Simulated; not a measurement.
# A bilayer of two InP sheets of the honeycomb type: a line through an energy map

Computed with an electronic-structure code (DFT PBE+D3(BJ), scalar-relativistic, plane waves, PAW, unless a step's input says otherwise).

## 1. Starting point

Symmetry: P3m1, No. 156, trigonal system. The conventional cell has a = 4.202 Å, b = 4.202 Å, c = 18.508 Å, α = 90.00°, β = 90.00°, γ = 120.00°. In (site symmetry 3m) has 3 P at 2.48 Å as nearest neighbours. P (site symmetry 3m) is surrounded by 3 In at 2.48 Å.

Structure file:

```
CELL_PARAMETERS angstrom
4.20248 0.00000 0.00000
-2.10124 3.63946 0.00000
0.00000 0.00000 18.50805
ATOMIC_POSITIONS crystal
In 0.33333 0.66667 0.27037
P 0.66667 0.33333 0.24314
In 0.00000 0.00000 0.54939
P 0.33333 0.66667 0.52215
```

This is the start of the line's first point, built on a substrate relaxed beforehand with the same method.

## 2. What is varied

Atoms count from 1 in the order of the input.

The upper layer of a bilayer is slid along a line and lifted, both layers rigid.

First coordinate, slide of the upper layer along the long diagonal of the hexagonal surface cell, from P4 above In1: 9 values from 0.00 to 6.47 Å, periodic. Second coordinate, distance between the facing planes of atoms: 6 values from 3.46 to 5.26 Å.

Nothing else is relaxed. Energies count from the two layers apart. Points are written as (first, second).

## 3. Grid point (0.00 Å, 4.66 Å)

A dipole layer in the vacuum cancels the field that periodic copies would set up if the slab's two faces differ.

Input file input.yaml:

```yaml
crystal:
  lattice:
    - [4.2024829109, 0.0, 0.0]
    - [-2.1012414555, 3.6394569599, 0.0]
    - [0.0, 0.0, 18.5080513898]
  atoms:
    - { symbol: In, position: [0.3333333333, 0.6666666667, 0.2703702075] }
    - { symbol: P, position: [0.6666666667, 0.3333333333, 0.2431374273] }
    - { symbol: In, position: [0.0, 1.0, 0.5493853013] }
    - { symbol: P, position: [0.3333333333, 0.6666666667, 0.5221525212] }
basis:
  ecutwfc: 420
kpoints:
  mp_grid: { grid: [9, 9, 1] }
hamiltonian:
  xc: pbe
  dispersion: d3bj
scf:
  occupations: { method: gaussian, width: 0.05 }
output:
  forces: true
  eigenvalues: true
efield:
  axis: 3
  dipole_correction: true
  ramp_width: 0.04
```

On the command line:

```
$ dft run input.yaml --threads 4 --pin off --max-ram 12288MiB --backend cpu --events-out ev --progress --plain --runs-dir out
```

Q: Estimate wall time and peak memory on 4 threads of Arm Neoverse V2, shared host.

About 1.9 s, with a peak of 0.5 GiB.
